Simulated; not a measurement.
# Ir2Ru: properties of a relaxed candidate, part 2 of 3

This session takes a relaxed cell of Ir2Ru and sets out to compute bands, density of states and charges, tighten the relaxation, test it by its phonons and get its elastic tensor.

DFT PBE, scalar-relativistic, plane waves, PAW. The steps go on from the part before.

## Step 3: A stricter relaxation, on the response runs' mesh and smearing

Contents of input.yaml:

```yaml
crystal:
  lattice:
    - [2.7420893952, 0.0, 0.0]
    - [-1.3710446976, 2.3747190757, 0.0]
    - [0.0, 0.0, 13.1556339874]
  atoms:
    - { symbol: Ru, position: [0.3333333333, 0.6666666667, 0.6651991616] }
    - { symbol: Ru, position: [0.3333333333, 0.6666666667, 0.3348008384] }
    - { symbol: Ir, position: [0.3333333333, 0.6666666667, 0.0] }
    - { symbol: Ir, position: [0.6666666667, 0.3333333333, 0.8290963385] }
    - { symbol: Ir, position: [0.6666666667, 0.3333333333, 0.1709036615] }
    - { symbol: Ir, position: [0.6666666667, 0.3333333333, 0.5] }
basis:
  ecutwfc: 420
kpoints:
  mp_grid: { grid: [18, 18, 4] }
hamiltonian:
  xc: pbe
scf:
  occupations: { method: fermi_dirac, width: 0.15 }
output:
  forces: true
  stress: true
  eigenvalues: true
relax:
  adjacent_minimum: "off"
  f_tol: 0.001
  max_steps: 60
  cell: { stress_tol: 0.01 }
```

Started as:

```bash
> dft run input.yaml --threads 1 --pin off --max-ram 2560MiB --backend cpu --events-out ev --progress --plain --runs-dir out
```

The log of the run:

```text
Warning: RAYON_NUM_THREADS=1 ignored (pool sized by the plan → 1); use --threads N
band count auto-derived: 61 (N_el = 100.0; filled up to band 50; 60 by the electrons, moments and atoms)
Engine: dft, x86_64-unknown-linux-gnu
Pseudopotentials: kind: paw
Pseudopotential: Ru, paw, valence charge 16, recommended cutoff 420 eV (normal), Ru.paw
Pseudopotential: Ir, paw, valence charge 17, recommended cutoff 420 eV (normal), Ir.paw
Functional definition: PBE
  parameter kappa = 0.804
  parameter beta = 0.06672455060314922
  exchange = pbe_x(kappa = kappa, mu = beta*pi^2/3)
  correlation = pbe_c(beta = beta)
Crystal: 6 atoms, lattice volume = 85.665 Å³
Basis set: ecut = 420 eV, 1681 PW (Γ), exchange–correlation on 40×40×180 points (8 copies of the dense FFT grid, shifted against one another)
Bands: 61, of which v1, the nominal top of the filled ones, is band 50 counted from 1 (49 counted from 0)
Symmetry: 12 space group operations
Space group: P-6m2 (ITA 187), of the structure as read, at distance tolerance 4.4e-5 Å
k-points: 111 of 1296 (time reversal used)
Non-local potential: Ru, projectors of the file, l = 0: 3, l = 1: 2, l = 2: 2, l = 3: 1
Non-local potential: Ir, projectors of the file, l = 0: 3, l = 1: 2, l = 2: 2, l = 3: 1
PAW form: soft (Blöchl's): semilocal exchange-correlation on the pseudo side does not see the compensation charge
PAW one-centre angular grid: Ru, 590 points (default); XC on 64 Gauss nodes
PAW one-centre angular grid: Ir, 590 points (default); XC on 64 Gauss nodes
Initial density: superposition of atomic densities (neutral atoms: chi_scale 0, normalization atom), corrected by the library's trained network
Initial wavefunctions: pseudopotential atomic-orbital guess
Functional: x = pbe(κ = 0.804, μ = 0.2195149727645171), c = pbe(β = 0.06672455060314922)
SCF iter   1: F=—  HF=-59498.850931 eV  |F-HF|=—  |Δ(HF+E_count)|=         —  Δρ=8.35e-3  dr2=1.20e-1  ethr=1.77e-3  ⟨swp⟩=5.2  Hψ=21395  notcnv=0  defer=6
preconditioner: auto → Kerker (q_TF=auto, 2.800 Å⁻¹)  [metal: Δε(μ)=0.005 eV  Ē_g=6.562 eV  σ=0.150 eV  W_gap=0.01  n_scr=28 (ndim 8)  ℏωp=28.9 eV  f_vac=0.000  D(μ)=6.32/eV (n_scr^D=80)]
SCF iter   2: F=—  HF=-59498.861053 eV  |F-HF|=—  |Δ(HF+E_count)|=   1.01e-2  Δρ=4.86e-3  dr2=4.66e-2  ethr=1.20e-4  ⟨swp⟩=1.0  Hψ=7881  notcnv=0  defer=6
SCF iter   3: F=—  HF=-59498.864715 eV  |F-HF|=—  |Δ(HF+E_count)|=   3.66e-3  Δρ=5.01e-4  dr2=9.74e-4  ethr=4.66e-5  ⟨swp⟩=1.0  Hψ=6751  notcnv=0  defer=6
SCF iter   4: F=—  HF=-59498.864691 eV  |F-HF|=—  |Δ(HF+E_count)|=   2.33e-5  Δρ=1.64e-4  dr2=3.11e-4  ethr=9.74e-7  ⟨swp⟩=1.5  Hψ=6841  notcnv=0  defer=6
SCF iter   5: F=—  HF=-59498.864688 eV  |F-HF|=—  |Δ(HF+E_count)|=   3.49e-6  Δρ=8.71e-5  dr2=6.19e-6  ethr=3.11e-7  ⟨swp⟩=1.0  Hψ=6751  notcnv=0  defer=6
SCF iter   6: F=—  HF=-59498.864706 eV  |F-HF|=—  |Δ(HF+E_count)|=   1.81e-5  Δρ=1.83e-5  dr2=2.50e-6  ethr=6.19e-9  ⟨swp⟩=2.1  Hψ=10972  notcnv=0  defer=6
SCF iter   7: F=-59498.864706 eV  HF=-59498.864706 eV  |F-HF|=3.97e-8  |Δ(HF+E_count)|=   3.30e-8  Δρ=3.99e-6  dr2=4.91e-8  ethr=1.00e-10  ⟨swp⟩=3.7  Hψ=24333  notcnv=0
SCF 1 converged in 7 iterations: F = -59498.864706 eV  dr2 = 4.91e-8
relax step   1: F+E_penalty+E_count = -59498.86470568 eV  Δ(F+E_penalty+E_count) = +0.000e0 eV  max|allowed force component| = 2.649e-2 eV/Å  Δτ_max = 0.0000 Å  P = +0.720 GPa  Ω = 85.665 Å³  (7 SCF iters, dr2 threshold 1.00e-7 eV, accepted)
Crystal: 6 atoms, lattice volume = 86.161 Å³
Basis set: ecut = 420 eV, 1695 PW (Γ), exchange–correlation on 40×40×180 points (8 copies of the dense FFT grid, shifted against one another)
Initial density: handed on by an earlier stage of this run
Initial wavefunctions: those handed on with the density
iter 1 solved again at ethr=4.36e-7 eV; its pass at ethr=3.10e-3 eV (dr2=4.36e-4 eV) is discarded
SCF iter   1: F=—  HF=-59498.863802 eV  |F-HF|=—  |Δ(HF+E_count)|=         —  Δρ=4.91e-4  dr2=4.28e-4  ethr=4.36e-7  ⟨swp⟩=2.0  Hψ=26686  notcnv=0
preconditioner: auto → Kerker (q_TF=auto, 2.797 Å⁻¹)  [metal: Δε(μ)=0.020 eV  Ē_g=6.509 eV  σ=0.150 eV  W_gap=0.03  n_scr=28 (ndim 8)  ℏωp=28.8 eV  f_vac=0.000  D(μ)=6.39/eV (n_scr^D=80)]
SCF iter   2: F=—  HF=-59498.863785 eV  |F-HF|=—  |Δ(HF+E_count)|=   1.74e-5  Δρ=2.78e-4  dr2=1.79e-4  ethr=4.28e-7  ⟨swp⟩=1.0  Hψ=6771  notcnv=0
SCF iter   3: F=—  HF=-59498.863775 eV  |F-HF|=—  |Δ(HF+E_count)|=   9.87e-6  Δρ=3.28e-5  dr2=1.24e-5  ethr=1.79e-7  ⟨swp⟩=1.0  Hψ=6771  notcnv=0
SCF iter   4: F=—  HF=-59498.863774 eV  |F-HF|=—  |Δ(HF+E_count)|=   6.79e-7  Δρ=1.40e-5  dr2=1.43e-6  ethr=1.24e-8  ⟨swp⟩=1.0  Hψ=6771  notcnv=0
iter 5 did not close the SCF: its close was put off for the readings that it lacked (scf_convergence_deferred on its scf_iter line)
SCF iter   5: F=-59498.863774 eV  HF=-59498.863774 eV  |F-HF|=2.55e-8  |Δ(HF+E_count)|=   4.79e-8  Δρ=5.31e-6  dr2=3.55e-8  ethr=1.43e-9  ⟨swp⟩=1.0  Hψ=6771  notcnv=0
SCF iter   6: F=-59498.863774 eV  HF=-59498.863774 eV  |F-HF|=3.51e-9  |Δ(HF+E_count)|=   6.16e-9  Δρ=8.70e-7  dr2=3.87e-9  ethr=3.55e-11  ⟨swp⟩=2.0  Hψ=19107  notcnv=0
SCF 2 converged in 6 iterations: F = -59498.863774 eV  dr2 = 3.87e-9
relax step   2: F+E_penalty+E_count = -59498.86377431 eV  Δ(F+E_penalty+E_count) = +9.314e-4 eV  max|allowed force component| = 1.338e-2 eV/Å  Δτ_max = 0.0027 Å  P = -1.196 GPa  Ω = 86.161 Å³  energy of the carried Pulay correction = -2.405e-4 eV  (6 SCF iters, dr2 threshold 6.00e-7 eV, rejected (line search))
Crystal: 6 atoms, lattice volume = 85.852 Å³
iter 1 solved again at ethr=1.52e-7 eV; its pass at ethr=3.10e-3 eV (dr2=1.52e-4 eV) is discarded
SCF iter   1: F=—  HF=-59498.865131 eV  |F-HF|=—  |Δ(HF+E_count)|=         —  Δρ=2.75e-4  dr2=1.49e-4  ethr=1.52e-7  ⟨swp⟩=2.0  Hψ=26150  notcnv=0
preconditioner: auto → Kerker (q_TF=auto, 2.799 Å⁻¹)  [metal: Δε(μ)=0.019 eV  Ē_g=6.541 eV  σ=0.150 eV  W_gap=0.03  n_scr=28 (ndim 8)  ℏωp=28.9 eV  f_vac=0.000  D(μ)=6.35/eV (n_scr^D=80)]
SCF iter   2: F=—  HF=-59498.865122 eV  |F-HF|=—  |Δ(HF+E_count)|=   8.79e-6  Δρ=1.56e-4  dr2=6.29e-5  ethr=1.49e-7  ⟨swp⟩=1.0  Hψ=6771  notcnv=0
SCF iter   3: F=—  HF=-59498.865127 eV  |F-HF|=—  |Δ(HF+E_count)|=   4.83e-6  Δρ=1.78e-5  dr2=4.27e-6  ethr=6.29e-8  ⟨swp⟩=1.0  Hψ=6771  notcnv=0
SCF iter   4: F=—  HF=-59498.865142 eV  |F-HF|=—  |Δ(HF+E_count)|=   1.51e-5  Δρ=8.10e-6  dr2=4.81e-7  ethr=4.27e-9  ⟨swp⟩=1.0  Hψ=6771  notcnv=0
SCF iter   5: F=—  HF=-59498.865142 eV  |F-HF|=—  |Δ(HF+E_count)|=   1.60e-8  Δρ=3.01e-6  dr2=9.42e-9  ethr=4.81e-10  ⟨swp⟩=1.0  Hψ=6771  notcnv=0
SCF iter   6: F=—  HF=-59498.865142 eV  |F-HF|=—  |Δ(HF+E_count)|=   2.05e-9  Δρ=4.59e-7  dr2=7.71e-10  ethr=9.42e-12  ⟨swp⟩=2.0  Hψ=11613  notcnv=0
SCF iter   7: F=—  HF=-59498.865142 eV  |F-HF|=—  |Δ(HF+E_count)|=  4.37e-11  Δρ=1.23e-7  dr2=3.02e-11  ethr=1.00e-12  ⟨swp⟩=1.0  Hψ=6771  notcnv=0
SCF iter   8: F=-59498.865142 eV  HF=-59498.865142 eV  |F-HF|=1.46e-11  |Δ(HF+E_count)|=    0.00e0  Δρ=3.02e-8  dr2=2.23e-12  ethr=1.00e-12  ⟨swp⟩=5.0  Hψ=27187  notcnv=0
SCF 3 converged in 8 iterations: F = -59498.865142 eV  dr2 = 2.23e-12
relax step   3: F+E_penalty+E_count = -59498.86514188 eV  Δ(F+E_penalty+E_count) = -4.362e-4 eV  max|allowed force component| = 2.400e-3 eV/Å  Δτ_max = 0.0017 Å  P = -0.013 GPa  Ω = 85.852 Å³  energy of the carried Pulay correction = -9.061e-5 eV  (8 SCF iters, accepted)
Crystal: 6 atoms, lattice volume = 85.849 Å³
iter 1 solved again at ethr=1.21e-10 eV; its pass at ethr=3.10e-3 eV (dr2=1.21e-7 eV) is discarded
SCF iter   1: F=—  HF=-59498.865135 eV  |F-HF|=—  |Δ(HF+E_count)|=         —  Δρ=9.02e-6  dr2=8.78e-8  ethr=1.21e-10  ⟨swp⟩=3.1  Hψ=29558  notcnv=0
SCF iter   2: F=—  HF=-59498.865144 eV  |F-HF|=—  |Δ(HF+E_count)|=   8.52e-6  Δρ=4.89e-6  dr2=2.60e-8  ethr=8.78e-11  ⟨swp⟩=2.0  Hψ=7785  notcnv=0
iter 3 did not close the SCF: its close was put off for the readings that it lacked (scf_convergence_deferred on its scf_iter line)
SCF iter   3: F=-59498.865144 eV  HF=-59498.865144 eV  |F-HF|=4.37e-10  |Δ(HF+E_count)|=   3.11e-9  Δρ=7.70e-7  dr2=6.69e-10  ethr=2.60e-11  ⟨swp⟩=2.2  Hψ=9519  notcnv=0
iter 4 did not close the SCF: its close was put off for the readings that it lacked (scf_convergence_deferred on its scf_iter line)
SCF iter   4: F=-59498.865144 eV  HF=-59498.865144 eV  |F-HF|=7.28e-11  |Δ(HF+E_count)|=  1.31e-10  Δρ=2.08e-7  dr2=6.91e-11  ethr=1.00e-12  ⟨swp⟩=2.1  Hψ=9969  notcnv=0
iter 5 did not close the SCF: its close was put off for the readings that it lacked (scf_convergence_deferred on its scf_iter line)
SCF iter   5: F=-59498.865144 eV  HF=-59498.865144 eV  |F-HF|=4.37e-11  |Δ(HF+E_count)|=    0.00e0  Δρ=6.67e-8  dr2=1.12e-11  ethr=1.00e-12  ⟨swp⟩=1.0  Hψ=6771  notcnv=0
iter 6 did not close the SCF: its close was put off for the readings that it lacked (scf_convergence_deferred on its scf_iter line)
SCF iter   6: F=-59498.865144 eV  HF=-59498.865144 eV  |F-HF|=0.00e0  |Δ(HF+E_count)|=  1.46e-11  Δρ=1.36e-8  dr2=8.36e-13  ethr=1.00e-12  ⟨swp⟩=1.0  Hψ=6771  notcnv=0
SCF iter   7: F=-59498.865144 eV  HF=-59498.865144 eV  |F-HF|=7.28e-12  |Δ(HF+E_count)|=  7.28e-12  Δρ=4.46e-9  dr2=9.93e-14  ethr=1.00e-12  ⟨swp⟩=1.9  Hψ=14200  notcnv=0
SCF 4 converged in 7 iterations: F = -59498.865144 eV  dr2 = 9.93e-14
relax step   4: F+E_penalty+E_count = -59498.86514389 eV  Δ(F+E_penalty+E_count) = -2.012e-6 eV  max|allowed force component| = 7.783e-4 eV/Å  Δτ_max = 0.0001 Å  P = -0.002 GPa  Ω = 85.849 Å³  energy of the carried Pulay correction = -8.918e-5 eV  (7 SCF iters, dr2 threshold 8.20e-10 eV, accepted)
Initial wavefunctions: pseudopotential atomic-orbital guess (no wavefunctions were taken with the density)
iter 1 solved again at ethr=3.60e-8 eV; its pass at ethr=3.10e-3 eV (dr2=3.60e-5 eV) is discarded
SCF iter   1: F=—  HF=-59498.865211 eV  |F-HF|=—  |Δ(HF+E_count)|=         —  Δρ=6.46e-5  dr2=8.17e-8  ethr=3.60e-8  ⟨swp⟩=3.3  Hψ=40035  notcnv=0
SCF iter   2: F=—  HF=-59498.865236 eV  |F-HF|=—  |Δ(HF+E_count)|=   2.48e-5  Δρ=3.29e-5  dr2=2.12e-8  ethr=8.17e-11  ⟨swp⟩=2.3  Hψ=12583  notcnv=0
SCF iter   3: F=—  HF=-59498.865238 eV  |F-HF|=—  |Δ(HF+E_count)|=   1.75e-6  Δρ=7.68e-7  dr2=9.58e-11  ethr=2.12e-11  ⟨swp⟩=1.0  Hψ=6771  notcnv=0
SCF iter   4: F=—  HF=-59498.865238 eV  |F-HF|=—  |Δ(HF+E_count)|=  6.18e-10  Δρ=1.63e-7  dr2=9.08e-12  ethr=1.00e-12  ⟨swp⟩=1.0  Hψ=6772  notcnv=0
iter 5 did not close the SCF: its close was put off for the readings that it lacked (scf_convergence_deferred on its scf_iter line)
SCF iter   5: F=-59498.865238 eV  HF=-59498.865238 eV  |F-HF|=7.28e-12  |Δ(HF+E_count)|=  7.28e-12  Δρ=2.69e-8  dr2=6.90e-13  ethr=1.00e-12  ⟨swp⟩=1.0  Hψ=6771  notcnv=0
iter 6 did not close the SCF: its close was put off for the readings that it lacked (scf_convergence_deferred on its scf_iter line)
SCF iter   6: F=-59498.865238 eV  HF=-59498.865238 eV  |F-HF|=0.00e0  |Δ(HF+E_count)|=  7.28e-12  Δρ=1.15e-8  dr2=1.47e-13  ethr=1.00e-12  ⟨swp⟩=1.0  Hψ=6771  notcnv=0
iter 7 did not close the SCF: its close was put off for the readings that it lacked (scf_convergence_deferred on its scf_iter line)
SCF iter   7: F=-59498.865238 eV  HF=-59498.865238 eV  |F-HF|=7.28e-12  |Δ(HF+E_count)|=  7.28e-12  Δρ=3.62e-9  dr2=2.73e-14  ethr=1.00e-12  ⟨swp⟩=1.0  Hψ=6771  notcnv=0
iter 8 did not close the SCF: its close was put off for the readings that it lacked (scf_convergence_deferred on its scf_iter line)
SCF iter   8: F=-59498.865238 eV  HF=-59498.865238 eV  |F-HF|=1.46e-11  |Δ(HF+E_count)|=  7.28e-12  Δρ=1.31e-9  dr2=2.03e-15  ethr=1.00e-12  ⟨swp⟩=1.0  Hψ=6771  notcnv=0
SCF iter   9: F=-59498.865238 eV  HF=-59498.865238 eV  |F-HF|=1.46e-11  |Δ(HF+E_count)|=    0.00e0  Δρ=4.33e-10  dr2=4.76e-16  ethr=1.00e-12  ⟨swp⟩=2.0  Hψ=18305  notcnv=0
SCF 5 converged in 9 iterations: F = -59498.865238 eV  dr2 = 4.76e-16
relax step   5: F+E_penalty+E_count = -59498.86523768 eV  Δ(F+E_penalty+E_count) = -9.379e-5 eV  max|allowed force component| = 7.769e-4 eV/Å  Δτ_max = 0.0000 Å  P = -0.004 GPa  Ω = 85.849 Å³  stress off target by 6.28e-3 GPa  SCF on the basis re-selected at this cell (its energy is not comparable with the rows above)  (9 SCF iters)
basis re-selected at this cell: Δ(F+E_penalty+E_count) = -9.379e-5 eV, ΔP = -0.002 GPa vs the last step (what re-selecting the basis moved, of the pressure what is left beyond the Pulay correction that the steps carried, after the strain that the cell walked since its last selection, with what the two solves' SCF thresholds leave and, on support functions, any second-order correction that the steps lacked; it is no measure of the basis error at this ecutwfc). This SCF's stress stands 6.28e-3 GPa from its target on what of the cell is left free (relax.cell.stress_tol is 1.00e-2 GPa) and its largest allowed force component is 7.77e-4 eV/Å (relax.f_tol is 1.00e-3 eV/Å): within both
SCF converged after 9 iterations
Free energy (F): -59498.865238 eV
Harris-Foulkes:  -59498.865238 eV  (|F-HF|=1.46e-11)
Internal energy: -59498.392444 eV  (E = F + TS)
E sigma→0 (E₀):  -59498.628841 eV
Entropy (-TS):   -0.472794 eV (-78.799 meV/atom)
Fermi energy:    24.430183 eV
--- Per-component energies (eV) ---
  E_band       = -503.034401
  E_kinetic    = 3516.019613
  E_local      = -6942.401184  (includes V_loc(G=0)·N_el)
  E_nonlocal   = 976.605067
  E_hartree    = 2497.128843
  E_xc         = -1451.854833
  E_vxc        = -1677.366326  (∫ρ·V_xc dr)
  E_paw        = -43814.673645  (= ΣΔE_a)
  E_vpaw       = -1370.149153  (= ΣTr[D̂ρ^β])
  E_aug_tail   = -0.000103  (compensation charges beyond the density's cutoff)
  E_ewald      = -14279.216201
  E_smearing   = -0.472794  (= −TS)
  E_closure    = 0.000000  (closes the sum)
  Σ components = -59498.865238   (vs F -59498.865238, Δ=0.00e0)
--- Forces (eV/Å), atoms counted from 1 ---
  atom   1  Ru     0.00000000     0.00000000    -0.00066310
  atom   2  Ru    -0.00000000     0.00000000     0.00066310
  atom   3  Ir     0.00000000     0.00000000     0.00000000
  atom   4  Ir     0.00000000    -0.00000000     0.00077694
  atom   5  Ir     0.00000000    -0.00000000    -0.00077694
  atom   6  Ir    -0.00000000    -0.00000000     0.00000000
  max |Σ_I F_I| component: 1.85e-17 eV/Å
--- Stress (GPa, compression-positive) ---
       -0.006284       0.000000       0.000000
        0.000000      -0.006284       0.000000
        0.000000       0.000000       0.000768
  P = ⅓ Tr σ = -0.0039 GPa (-0.039 kbar)
--- Band table (eV; the first three rows and the last of 111) ---
  k-point 0: bands = ["-68.4378", "-68.4294", "-68.4264", "-68.3011", "-48.7942", "-48.7938", "-25.5216", "-25.3470", "-25.3379", "-25.0254", "-25.0254", "-25.0250", "-25.0250", "-25.0182", "-25.0157", "-25.0157", "-24.8939", "-24.8939", "-18.8597", "-18.8365", "-18.3923", "-18.3923", "-18.3918", "-18.3918", "14.0299", "15.1985", "15.3821", "16.5183", "17.6379", "17.9017", "20.3324", "20.6277", "20.6277", "20.6966", "20.6966", "20.7632", "20.8753", "20.8753", "21.0860", "21.0860", "21.2257", "21.5157", "21.5157", "21.6940", "21.7044", "21.9666", "21.9666", "22.3385", "22.3385", "23.4999", "23.4999", "23.5085", "23.5085", "24.3681", "24.6563", "24.6563", "24.8820", "24.8820", "25.0299", "25.0299", "32.3082"]
  k-point 1: bands = ["-68.4378", "-68.4294", "-68.4264", "-68.3011", "-48.7942", "-48.7938", "-25.5215", "-25.3506", "-25.3344", "-25.0253", "-25.0253", "-25.0250", "-25.0250", "-25.0183", "-25.0157", "-25.0157", "-24.8939", "-24.8939", "-18.8597", "-18.8365", "-18.3924", "-18.3924", "-18.3918", "-18.3918", "14.0636", "14.9472", "15.6518", "16.4860", "17.6352", "17.9032", "20.3350", "20.6273", "20.6427", "20.6427", "20.7014", "20.7014", "20.8543", "20.8543", "21.0598", "21.0598", "21.1856", "21.3317", "21.5630", "21.5630", "21.9097", "21.9097", "22.4584", "22.4633", "22.4633", "23.1087", "23.1087", "23.8946", "23.8946", "24.0823", "24.5328", "24.5328", "24.9105", "24.9105", "25.0419", "25.0419", "32.6728"]
  k-point 2: bands = ["-68.4378", "-68.4294", "-68.4264", "-68.3011", "-48.7942", "-48.7938", "-25.5214", "-25.3530", "-25.3321", "-25.0252", "-25.0252", "-25.0251", "-25.0251", "-25.0183", "-25.0157", "-25.0157", "-24.8939", "-24.8939", "-18.8597", "-18.8365", "-18.3923", "-18.3923", "-18.3918", "-18.3918", "14.1041", "14.8020", "15.8197", "16.4427", "17.6331", "17.9038", "20.3861", "20.4303", "20.6646", "20.6646", "20.7009", "20.7009", "20.8336", "20.8336", "21.0342", "21.0342", "21.2061", "21.2418", "21.6198", "21.6198", "21.8499", "21.8499", "22.7390", "22.7390", "22.7547", "22.7547", "23.1778", "23.5123", "24.1959", "24.1959", "24.3098", "24.3098", "24.9272", "24.9272", "25.0530", "25.0530", "33.3159"]
  k-point 110: bands = ["-68.3952", "-68.3838", "-68.3838", "-68.2615", "-48.6936", "-48.6936", "-25.4543", "-25.4265", "-25.4084", "-25.4053", "-25.4025", "-25.3977", "-25.3928", "-25.2584", "-25.2514", "-25.2464", "-25.1281", "-25.0661", "-18.8450", "-18.8421", "-18.8396", "-18.8369", "-18.7579", "-18.7503", "18.2397", "18.4222", "18.6060", "18.7036", "19.0046", "19.0128", "19.1008", "19.2304", "19.4071", "19.4995", "19.7762", "19.9039", "20.3910", "20.5137", "20.5255", "20.9067", "20.9784", "21.3930", "22.0774", "22.3747", "22.7058", "22.7979", "24.3209", "24.6002", "24.6220", "24.7062", "24.8486", "24.9066", "24.9815", "25.1409", "29.2373", "29.3301", "29.6118", "30.9749", "31.2596", "31.3825", "31.7502"]
--- Relaxed structure (4 steps of the walk, 3 accepted, 1 SCFs on fresh bases) ---
  F+E_penalty+E_count = -59498.86523768 eV   max|allowed force component| = 7.769e-4 eV/Å   (the final SCF, on the basis selected at the relaxed cell)
  cell:  # Å, volume = 85.8487 Å³
    - [2.7431926514729277, 0.0, 0.0]
    - [-1.3715963257364638, 2.3756745236503476, 0.0]
    - [0.0, 0.0, 13.17317154925346]
  atoms:
    - { symbol: Ru, position: [0.33333333333333326, 0.6666666666666666, 0.6652714795192398] }
    - { symbol: Ru, position: [0.33333333333333326, 0.6666666666666666, 0.33472852048076013] }
    - { symbol: Ir, position: [0.33333333333333326, 0.6666666666666666, 2.747117505001824e-21] }
    - { symbol: Ir, position: [0.6666666666666666, 0.3333333333333333, 0.8292301166933153] }
    - { symbol: Ir, position: [0.6666666666666666, 0.3333333333333333, 0.17076988330668474] }
    - { symbol: Ir, position: [0.6666666666666666, 0.3333333333333333, 0.5] }
```

Wall time 7 min (1 thread of Intel Xeon at 2.50GHz (Skylake/Cascade Lake), shared host); peak memory 0.69 GiB.

Step by step:

| step | E - E(step 1) (eV/cell) | largest force component (eV/Å) | pressure (GPa) | volume (Å³) |
| --- | --- | --- | --- | --- |
| 1 | 0.0000 | 0.0265 | 0.72 | 85.67 |
| 2 | 0.0009 | 0.0134 | -1.20 | 86.16 |
| 3 | -0.0004 | 0.0024 | -0.01 | 85.85 |
| 4 | -0.0004 | 0.0008 | 0.00 | 85.85 |
| 5 | -0.0005 | 0.0008 | 0.00 | 85.85 |

Step 1 is the start. Step 5 repeats the geometry before it on a plane-wave basis chosen anew for that cell, so its energy need not be comparable with the rows above. Step 2 was tried and not accepted.

|  | before | after | change |
| --- | --- | --- | --- |
| a (Å) | 2.742 | 2.743 | 0.0 % |
| b (Å) | 2.742 | 2.743 | 0.0 % |
| c (Å) | 13.156 | 13.173 | +0.1 % |
| volume (Å³/atom) | 14.28 | 14.31 | +0.2 % |
| shortest distance (Å) | 2.675 | 2.678 | +0.1 % |
| space group (0.01 Å) | P-6m2 | P-6m2 | same |

Forces and stress were held to the start's 12 operations: a distortion of lower symmetry was not tested.

(Continued in part 3 of 3.)
